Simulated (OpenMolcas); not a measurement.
# InNH2F2 (SMILES [NH2][In]([F])[F]), step by step

Wanted: the energy (HF/ANO-RCC-MB), then the energy (CASSCF(2,2)/ANO-RCC-VDZP), then the energy along one coordinate (CASPT2(2,2)/ANO-RCC-VDZP), then an energy scan (SC-NEVPT2(2,2)/ANO-RCC-VDZP), then an energy scan (MC-PDFT[tPBE](2,2)/ANO-RCC-VDZP) of InNH2F2. 

The results are computed with OpenMolcas 26.06.

## (1) Starting point

InNH2F2 has 6 atoms, charge 0, and is taken as a singlet. SMILES: `[NH2][In]([F])[F]`. The coordinates come from a PBE0-D4/def2-TZVP relaxation.

Bond lengths: N1–In2 1.998 Å, In2–F3 1.935 Å, In2–F4 1.935 Å, N1–H5 1.011 Å, N1–H6 1.011 Å. Angles: N1–In2–F3 124.1°, N1–In2–F4 124.1°, F3–In2–F4 111.4°, In2–N1–H5 114.2°, In2–N1–H6 114.2°, H5–N1–H6 109.1°.

## (2) A single-point energy at HF/ANO-RCC-MB (DKH2) (run 1)

File coord.xyz:

```xyz
6

N     -0.259900     1.155100    -0.280600
In     0.271400    -0.745700     0.029100
F      1.862900    -1.284900     0.989000
F     -0.617400    -2.265700    -0.773500
H      0.031700     1.791300     0.449400
H     -1.246600     1.285900    -0.459500
```

File step1.inp:

```
&GATEWAY
  Coord=coord.xyz
  Basis=ANO-RCC-MB
  Group=NoSym

&SEWARD

&SCF
  PrOrbitals=0

&LOCALISATION
  Occupied
  Freeze
  Pipek-Mezey

&LOCALISATION
  FileOrb=$Project.LocOrb
  Virtual
  Pipek-Mezey
```

Launch:

```
export MOLCAS_MEM=1860
pymolcas step1.inp > step1.log
```

Log:

```text
--- Start Module: gateway ---
[...]
--- Stop Module: gateway /rc=_RC_ALL_IS_WELL_ ---
[...]
      Basis functions           44
[...]
       Convergence after  10 Iterations
[...]
::    Total SCF energy                              -6131.6877269379
[...]
      Total spin, S                                     0.0000000000
[...]
      Total electronic charge=   76.000000
      Total            charge=   -0.000000
[...]
      Dipole Moment (debye):
      Origin of the operator (angstrom)=    0.2959   -0.7925    0.0207
                   X= -1.8875E+00               Y=  3.2574E+00               Z=  8.4154E-01           Total=  3.8576E+00
      Quadrupole Moment (debye*angstrom):
[...]
--- Start Module: localisation ---
[...]
--- Stop Module: localisation /rc=_RC_ALL_IS_WELL_ ---
--- Start Module: localisation ---
[...]
--- Stop Module: localisation /rc=_RC_ALL_IS_WELL_ ---
[...]
```

Wall time 4.5 s (1 thread of Intel Xeon 6975P-C (Granite Rapids), shared host); peak memory 0.41 GiB.

## (3) A single-point energy at CASSCF(2,2)/ANO-RCC-VDZP (DKH2, RICD fitting) (run 2)

coord.xyz is that of step 2.

File step2.input:

```
&GATEWAY
  Coord
  coord.xyz
  Basis
  ANO-RCC-MB
  Group
  NoSym

&SEWARD

&RASSCF
  FileOrb
  $CurrDir/step1.LocOrb
  Alter
  2
  1 30 38
  1 39 44
  Spin
  1
  Nactel
  2 0 0
  Inactive
  37
  Ras2
  2
  OrbListing
  Nothing
>>> COPY $Project.RunFile RUNFIL1
>>> COPY $Project.RasOrb INPORB

&GATEWAY
  Coord
  coord.xyz
  Basis
  ANO-RCC-VDZP
  Group
  NoSym
  RICD

&SEWARD
>>> COPY $Project.RunFile RUNFIL2

&EXPBAS

&RASSCF
  FileOrb
  $Project.ExpOrb
  Spin
  1
  Nactel
  2 0 0
  Inactive
  37
  Ras2
  2
  OrbListing
  Nothing
```

Launch:

```
export MOLCAS_MEM=1860
pymolcas step2.input > step2.log
```

Log:

```text
--- Start Module: gateway ---
[...]
--- Stop Module: gateway /rc=_RC_ALL_IS_WELL_ ---
[...]
      Basis functions           44
[...]
      Number of active orbitals                  2
[...]
      Spin quantum number                      0.0
[...]
      Active orbitals                            2
[...]
      Number of CSFs                             3
[...]
      Number of root(s) required                 1
[...]
      Convergence after 11 iterations
[...]
      printout of CI-coefficients larger than  0.05 for root  1
      energy=   -6131.703978
      conf/sym  11     Coeff  Weight
             1  20   0.99529 0.99060
             3  02  -0.09696 0.00940
      Natural orbitals and occupation numbers for root  1
      sym 1:   1.981197   0.018803
      ************************************************************************************************************************
      *                                                    Final results                                                     *
[...]
::    RASSCF root number  1 Total energy:  -6131.70397751
[...]
      Basis functions           95
[...]
--- Start Module: expbas ---
[...]
--- Stop Module: expbas /rc=_RC_ALL_IS_WELL_ ---
--- Start Module: rasscf ---
[...]
      Convergence after 17 iterations
[...]
      Natural orbitals and occupation numbers for root  1
      sym 1:   1.982797   0.017203
      ************************************************************************************************************************
      *                                                    Final results                                                     *
[...]
::    RASSCF root number  1 Total energy:  -6131.94007719
[...]
      Total electronic charge=   76.000000
      Total            charge=   -0.000000
[...]
      Dipole Moment (debye):
      Origin of the operator (angstrom)=    0.2959   -0.7925    0.0207
                   X= -2.0605E+00               Y=  3.7873E+00               Z=  6.9934E-01           Total=  4.3679E+00
      Quadrupole Moment (debye*angstrom):
[...]
--- Stop Module: rasscf /rc=_RC_ALL_IS_WELL_ ---
[...]
```

Wall time 17 s (1 thread of Intel Xeon 6975P-C (Granite Rapids), shared host); peak memory 0.41 GiB.

## (4) The energy along one coordinate at CASPT2(2,2)/ANO-RCC-VDZP (DKH2, RICD fitting, ipea shift 0.25 Eh, pt2 variant SS) (run 3)

File step3.input:

```
>>> COPY $CurrDir/step2.RasOrb $Project.RasOrb
>>> ForEach K in (1, 2, 3, 4, 5, 6, 7, 8, 9)
&GATEWAY
Coord
$CurrDir/point$K.xyz
Basis
ANO-RCC-VDZP
Group
NoSym
RICD
&SEWARD
&RASSCF
FileOrb
$Project.RasOrb
Spin
1
Nactel
2 0 0
Inactive
37
Ras2
2
OrbListing
Nothing
&CASPT2
Imaginary
0.2
Frozen
21
>>> EndDo
```

Launch:

```
export MOLCAS_MEM=1860
pymolcas step3.input > step3.log
```

Log:

```text
[...]
      Basis functions           95
[...]
      Number of active orbitals                  2
[...]
      Spin quantum number                      0.0
[...]
      Active orbitals                            2
[...]
      Number of CSFs                             3
[...]
      Number of root(s) required                 1
[...]
      Convergence after 13 iterations
[...]
      printout of CI-coefficients larger than  0.05 for root  1
      energy=   -6131.928059
      conf/sym  11     Coeff  Weight
             1  20   0.99703 0.99408
             3  02  -0.07696 0.00592
      Natural orbitals and occupation numbers for root  1
      sym 1:   1.988153   0.011847
      ************************************************************************************************************************
      *                                                    Final results                                                     *
[...]
::    RASSCF root number  1 Total energy:  -6131.92805883
[...]
      E2 (Variational):          -0.9565051017
[...]
::    CASPT2 Root  1     Total energy:  -6132.88456393
[...]
      Convergence after 13 iterations
[...]
      Natural orbitals and occupation numbers for root  1
      sym 1:   1.982815   0.017185
      ************************************************************************************************************************
      *                                                    Final results                                                     *
[...]
      Convergence after 14 iterations
[...]
      Natural orbitals and occupation numbers for root  1
      sym 1:   1.828400   0.171600
      ************************************************************************************************************************
      *                                                    Final results                                                     *
[...]
      Convergence after 16 iterations
[...]
      Natural orbitals and occupation numbers for root  1
      sym 1:   1.651004   0.348996
      ************************************************************************************************************************
      *                                                    Final results                                                     *
[...]
      Convergence after 14 iterations
[...]
      Natural orbitals and occupation numbers for root  1
      sym 1:   1.377613   0.622387
      ************************************************************************************************************************
      *                                                    Final results                                                     *
[...]
::    RASSCF root number  1 Total energy:  -6131.78223775
[...]
::    CASPT2 Root  1     Total energy:  -6132.72119411
[...]
      Convergence after 14 iterations
[...]
      Natural orbitals and occupation numbers for root  1
      sym 1:   1.143962   0.856038
      ************************************************************************************************************************
      *                                                    Final results                                                     *
[...]
::    RASSCF root number  1 Total energy:  -6131.77749561
[...]
      Dipole Moment (debye):
      Origin of the operator (angstrom)=   -0.2839   -2.0574   -1.4307
                   X= -2.4042E+00               Y=  2.6972E+00               Z= -1.4314E-01           Total=  3.6160E+00
      Quadrupole Moment (debye*angstrom):
[...]
      E2 (Variational):          -0.9362435459
      Total energy:           -6132.7137391560
[...]
      Reference weight:           0.81053
[...]
::    CASPT2 Root  1     Total energy:  -6132.71373916
[...]
```

It took 1.9 min on 1 thread of Intel Xeon 6975P-C (Granite Rapids), shared host; peak memory 0.37 GiB.

The scan, from its lowest point:

```
H5–N1 (Å)  energy (kJ/mol)
    0.910             31.6
    1.011              0.0
    1.112             15.4
    1.264             79.5
    1.466            185.9
    1.719            305.4
    2.023            402.6
    2.427            460.5
    3.034            480.1
```

## (5) An energy scan at SC-NEVPT2(2,2)/ANO-RCC-VDZP (DKH2, RICD fitting, pt2 variant SC-NEVPT2) (run 4)

File step4.inp:

```
>>> COPY $CurrDir/step2.RasOrb $Project.RasOrb
>>> ForEach K in (1, 2, 3, 4, 5, 6, 7, 8, 9)
&GATEWAY
COORD
$CurrDir/point$K.xyz
BASIS
ANO-RCC-VDZP
GROUP
NoSym
RICD
&SEWARD
&RASSCF
FILEORB
$Project.RasOrb
SPIN
1
NACTEL
2 0 0
INACTIVE
37
RAS2
2
ORBLISTING
Nothing
&CASPT2
SC-NEVPT2
FROZEN
21
>>> EndDo
```

Launch:

```
export MOLCAS_MEM=1860
pymolcas step4.inp > step4.log
```

Log:

```text
--- Start Module: gateway ---
[...]
--- Stop Module: gateway /rc=_RC_ALL_IS_WELL_ ---
[...]
      Basis functions           95
[...]
      Number of active orbitals                  2
[...]
      Spin quantum number                      0.0
[...]
      Active orbitals                            2
[...]
      Number of CSFs                             3
[...]
      Number of root(s) required                 1
[...]
      Convergence after 13 iterations
[...]
      printout of CI-coefficients larger than  0.05 for root  1
      energy=   -6131.928059
      conf/sym  11     Coeff  Weight
             1  20   0.99703 0.99408
             3  02  -0.07696 0.00592
      Natural orbitals and occupation numbers for root  1
      sym 1:   1.988153   0.011847
      ************************************************************************************************************************
      *                                                    Final results                                                     *
[...]
::    RASSCF root number  1 Total energy:  -6131.92805883
[...]
      E2 (Variational):          -0.9545992505
[...]
::    SC-NEVPT2 Root  1     Total energy:  -6132.88259441
[...]
      Convergence after 13 iterations
[...]
      Natural orbitals and occupation numbers for root  1
      sym 1:   1.982815   0.017185
      ************************************************************************************************************************
      *                                                    Final results                                                     *
[...]
      Convergence after 14 iterations
[...]
      Natural orbitals and occupation numbers for root  1
      sym 1:   1.828400   0.171600
      ************************************************************************************************************************
      *                                                    Final results                                                     *
[...]
      Convergence after 16 iterations
[...]
      Natural orbitals and occupation numbers for root  1
      sym 1:   1.651004   0.348996
      ************************************************************************************************************************
      *                                                    Final results                                                     *
[...]
      Convergence after 14 iterations
[...]
      Natural orbitals and occupation numbers for root  1
      sym 1:   1.377613   0.622387
      ************************************************************************************************************************
      *                                                    Final results                                                     *
[...]
::    RASSCF root number  1 Total energy:  -6131.78223775
[...]
::    SC-NEVPT2 Root  1     Total energy:  -6132.71789347
[...]
--- Start Module: rasscf ---
[...]
      Convergence after 14 iterations
[...]
      Natural orbitals and occupation numbers for root  1
      sym 1:   1.143962   0.856038
      ************************************************************************************************************************
      *                                                    Final results                                                     *
[...]
::    RASSCF root number  1 Total energy:  -6131.77749561
[...]
      Total electronic charge=   76.000000
      Total            charge=   -0.000000
[...]
--- Stop Module: rasscf /rc=_RC_ALL_IS_WELL_ ---
[...]
      E2 (Variational):          -0.9332533583
      Total energy:           -6132.7107489684
[...]
      Reference weight:           0.81060
[...]
::    SC-NEVPT2 Root  1     Total energy:  -6132.71074897
[...]
```

Run time: 1.8 min. Hardware: 1 thread of Intel Xeon 6975P-C (Granite Rapids), shared host; peak memory 0.37 GiB.

The scan, from its lowest point:

```csv
H5–N1 (Å),energy (kJ/mol)
0.910,33.6
1.011,0.0
1.112,13.7
1.264,76.0
1.466,182.5
1.719,305.3
2.023,406.8
2.427,466.0
3.034,484.7
```

## (6) An energy scan at MC-PDFT[tPBE](2,2)/ANO-RCC-VDZP (DKH2, RICD fitting) (run 5)

File step5.inp:

```
* F2H2InN MC-PDFT
>>> COPY $CurrDir/step2.RasOrb $Project.RasOrb
>>> ForEach K in (1, 2, 3, 4, 5, 6, 7, 8, 9)

&GATEWAY
  Coord = $CurrDir/point$K.xyz
  Basis = ANO-RCC-VDZP
  Group = NoSym
  RICD

&SEWARD

&RASSCF
  FileOrb = $Project.RasOrb
  Spin = 1
  Nactel = 2 0 0
  Inactive = 37
  Ras2 = 2
  OrbListing = Nothing

&MCPDFT
  KSDFT = T:PBE
>>> EndDo
```

Launch:

```
export MOLCAS_MEM=1860
pymolcas step5.inp > step5.log
```

Log:

```text
--- Start Module: gateway ---
[...]
--- Stop Module: gateway /rc=_RC_ALL_IS_WELL_ ---
[...]
      Basis functions           95
[...]
      Number of active orbitals                  2
[...]
      Spin quantum number                      0.0
[...]
      Active orbitals                            2
[...]
      Number of CSFs                             3
[...]
      Number of root(s) required                 1
[...]
      Convergence after 13 iterations
[...]
      printout of CI-coefficients larger than  0.05 for root  1
      energy=   -6131.928059
      conf/sym  11     Coeff  Weight
             1  20   0.99703 0.99408
             3  02  -0.07696 0.00592
      Natural orbitals and occupation numbers for root  1
      sym 1:   1.988153   0.011847
      ************************************************************************************************************************
      *                                                    Final results                                                     *
[...]
::    RASSCF root number  1 Total energy:  -6131.92805883
[...]
::    MCPDFT root number  1 Total energy:  -6135.08942842
[...]
      Convergence after 13 iterations
[...]
      Natural orbitals and occupation numbers for root  1
      sym 1:   1.982815   0.017185
      ************************************************************************************************************************
      *                                                    Final results                                                     *
[...]
      Convergence after 14 iterations
[...]
      Natural orbitals and occupation numbers for root  1
      sym 1:   1.828400   0.171600
      ************************************************************************************************************************
      *                                                    Final results                                                     *
[...]
      Convergence after 16 iterations
[...]
      Natural orbitals and occupation numbers for root  1
      sym 1:   1.651004   0.348996
      ************************************************************************************************************************
      *                                                    Final results                                                     *
[...]
      Convergence after 14 iterations
[...]
      Natural orbitals and occupation numbers for root  1
      sym 1:   1.377613   0.622387
      ************************************************************************************************************************
      *                                                    Final results                                                     *
[...]
::    RASSCF root number  1 Total energy:  -6131.78223775
[...]
::    MCPDFT root number  1 Total energy:  -6134.91688737
[...]
      Convergence after 14 iterations
[...]
      Natural orbitals and occupation numbers for root  1
      sym 1:   1.143962   0.856038
      ************************************************************************************************************************
      *                                                    Final results                                                     *
[...]
::    RASSCF root number  1 Total energy:  -6131.77749561
[...]
      Total electronic charge=   76.000000
      Total            charge=   -0.000000
[...]
      Dipole Moment (debye):
      Origin of the operator (angstrom)=   -0.2839   -2.0574   -1.4307
                   X= -2.4042E+00               Y=  2.6972E+00               Z= -1.4314E-01           Total=  3.6160E+00
      Quadrupole Moment (debye*angstrom):
[...]
::    MCPDFT root number  1 Total energy:  -6134.90907315
[...]
```

It took 1.9 min on 1 thread of Intel Xeon 6975P-C (Granite Rapids), shared host; peak memory 0.37 GiB.

The scan, from its lowest point:

| H5–N1 (Å) | energy (kJ/mol) |
| --- | --- |
| 0.910 | 31.9 |
| 1.011 | 0.0 |
| 1.112 | 14.9 |
| 1.264 | 78.5 |
| 1.466 | 186.0 |
| 1.719 | 311.1 |
| 2.023 | 418.5 |
| 2.427 | 484.9 |
| 3.034 | 505.4 |

## (7) Summary of results

| quantity | value |
| --- | --- |
| run 1, HF/ANO-RCC-MB: total energy | -6131.68773 Eh |
| run 1, HF/ANO-RCC-MB: dipole moment | 3.86 D |
| run 1, HF/ANO-RCC-MB: HOMO energy | -11.79 eV |
| run 1, HF/ANO-RCC-MB: LUMO energy | 1.61 eV |
| run 1, HF/ANO-RCC-MB: HOMO–LUMO gap | 13.39 eV |
| run 2, CASSCF(2,2)/ANO-RCC-VDZP: total energy | -6131.94008 Eh |
| run 2, CASSCF(2,2)/ANO-RCC-VDZP: dipole moment (CASSCF density) | 4.37 D |
| run 3, CASPT2(2,2)/ANO-RCC-VDZP: lowest energy of the scan | -6132.89660 Eh |
| run 4, SC-NEVPT2(2,2)/ANO-RCC-VDZP: lowest energy of the scan | -6132.89538 Eh |
| run 5, MC-PDFT[tPBE](2,2)/ANO-RCC-VDZP: lowest energy of the scan | -6135.10156 Eh |
